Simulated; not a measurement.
**Cr3C: one candidate structure**

Aim: relax Cr3C from this start, Na3As type (P6_3/mmc, No. 194), and see where it ends.


Method: DFT PBE, scalar-relativistic, plane waves, PAW.

**1. The starting structure**

Symmetry: P6_3/mmc, No. 194, hexagonal system. The conventional cell has a = 3.791 Å, b = 3.791 Å, c = 6.623 Å, α = 90.00°, β = 90.00°, γ = 120.00°. Around Cr (site symmetry -6m2) lie 3 C at 2.19 Å and 6 Cr at 2.45 Å. Around Cr (site symmetry 3m) lie 4 C at 2.21 to 2.45 Å and 7 Cr at 2.21 to 2.45 Å. C (site symmetry -6m2) is surrounded by 11 Cr at 2.19 to 2.45 Å.

As a file:

```cif
data_structure
_symmetry_space_group_name_H-M 'P6_3/mmc'
_symmetry_Int_Tables_number 194
_cell_length_a 3.7910
_cell_length_b 3.7910
_cell_length_c 6.6230
_cell_angle_alpha 90.000
_cell_angle_beta 90.000
_cell_angle_gamma 120.000
_cell_volume 82.43
loop_
_atom_site_label
_atom_site_type_symbol
_atom_site_symmetry_multiplicity
_atom_site_Wyckoff_symbol
_atom_site_fract_x
_atom_site_fract_y
_atom_site_fract_z
_atom_site_occupancy
Cr1 Cr 2 b 0.00000 0.00000 0.25000 1
Cr2 Cr 4 f 0.33333 0.66667 0.58330 1
C1 C 2 c 0.33333 0.66667 0.25000 1
```

**2. Probe: one point at the start**

Input file input.yaml:

```yaml
crystal:
  lattice:
    - [3.7910080351, 0.0, 0.0]
    - [-1.8955040176, 3.2831092644, 0.0]
    - [0.0, 0.0, 6.6229846454]
  atoms:
    - { symbol: Cr, position: [0.0, 0.0, 0.25], spin: 3.0 }
    - { symbol: Cr, position: [0.0, 0.0, 0.75], spin: 3.0 }
    - { symbol: Cr, position: [0.3333333333, 0.6666666667, 0.5833], spin: 3.0 }
    - { symbol: Cr, position: [0.6666666667, 0.3333333333, 0.0833], spin: 3.0 }
    - { symbol: Cr, position: [0.3333333333, 0.6666666667, 0.9167], spin: 3.0 }
    - { symbol: Cr, position: [0.6666666667, 0.3333333333, 0.4167], spin: 3.0 }
    - { symbol: C, position: [0.3333333333, 0.6666666667, 0.25] }
    - { symbol: C, position: [0.6666666667, 0.3333333333, 0.75] }
basis:
  ecutwfc: 420
kpoints:
  mp_grid: { grid: [6, 6, 4] }
hamiltonian:
  xc: pbe
scf:
  occupations: { method: gaussian, width: 0.1 }
  lower_state_search: "off"
output:
  forces: true
  stress: true
  eigenvalues: true
  populations: true
magnetization:
  spin_polarized: true
```

Launch:

```console
dft run input.yaml --threads 1 --pin off --max-ram 2560MiB --backend cpu --events-out ev --progress --plain --runs-dir out
```

The program printed (excerpt; [...] marks lines left out):

```text
Warning: RAYON_NUM_THREADS=1 ignored (pool sized by the plan → 1); use --threads N
[...]
Pseudopotentials: kind: paw
Pseudopotential: Cr, paw, valence charge 14, recommended cutoff 420 eV (normal), Cr.paw
Pseudopotential: C, paw, valence charge 4, recommended cutoff 420 eV (normal), C.paw
Functional definition: PBE
[...]
Crystal: 8 atoms, lattice volume = 82.432 Å³
Basis set: ecut = 420 eV, 1607 PW (Γ), exchange–correlation on 54×54×90 points (8 copies of the dense FFT grid, shifted against one another)
Bands: 66, of which v1, the nominal top of the filled ones, is band 46 counted from 1 (45 counted from 0)
Symmetry: 24 space group operations
Space group: P63/mmc (ITA 194), of the structure as read, at distance tolerance 4.4e-5 Å
Magnetic group: BNS 194.263 (UNI 1493), of the structure as read, at distance tolerance 4.4e-5 Å
k-points: 21 of 144
[...]
WARN: the starting moments were not kept: the SCF closed with an absolute magnetisation of 6.3e-5 μB, where they sum to 18 μB in size (6 sites). That is at most 0.1 of that sum. Measured as dr2_m measures the in/out step, that magnetisation stands 8.4e-10 eV from none, at or under the [...]
  atom   3  Cr     0.00000000    -0.00000000    -1.75863106
  atom   4  Cr    -0.00000000     0.00000000    -1.75863106
  atom   5  Cr     0.00000000    -0.00000000     1.75863106
  atom   6  Cr    -0.00000000     0.00000000     1.75863106
  atom   7  C     -0.00000000     0.00000000     0.00000000
  atom   8  C      0.00000000    -0.00000000     0.00000000
[...]
--- Stress (GPa, compression-positive) ---
       -4.632521      -0.000000       0.000000
       -0.000000      -4.632521       0.000000
        0.000000       0.000000     -17.783080
  P = ⅓ Tr σ = -9.0160 GPa (-90.160 kbar)
--- Band table (eV; the first three rows and the last of 42) ---
[...]
--- Löwdin populations: 8 sites ---
  site symbol       q [e]    m [muB]
     0     Cr     13.6864     0.0000
     1     Cr     13.6864     0.0000
     2     Cr     13.6732     0.0000
     3     Cr     13.6732     0.0000
     4     Cr     13.6732     0.0000
     5     Cr     13.6732     0.0000
     6      C      4.7414     0.0000
     7      C      4.7414     0.0000
  spilling = 0.004909 (of n_electrons = 92.000000)
```

It took 33 s on 1 thread of Arm Neoverse V1, shared host; peak memory 0.46 GiB.

Site by site:

```csv
atom,Löwdin electrons
Cr1,13.69
Cr2,13.69
Cr3,13.67
Cr4,13.67
Cr5,13.67
Cr6,13.67
C7,4.74
C8,4.74
```

The Löwdin counts miss 0.45 of the 92 electrons, which the atomic orbitals do not span, so they are no charges.

The probe gives pressure -9.0 GPa, largest force 1.76 eV/Å, gap on this mesh none (metal). Stress or forces are large, so a loose relaxation on a coarse mesh comes first.

(Part 1 of 4 ends here.)
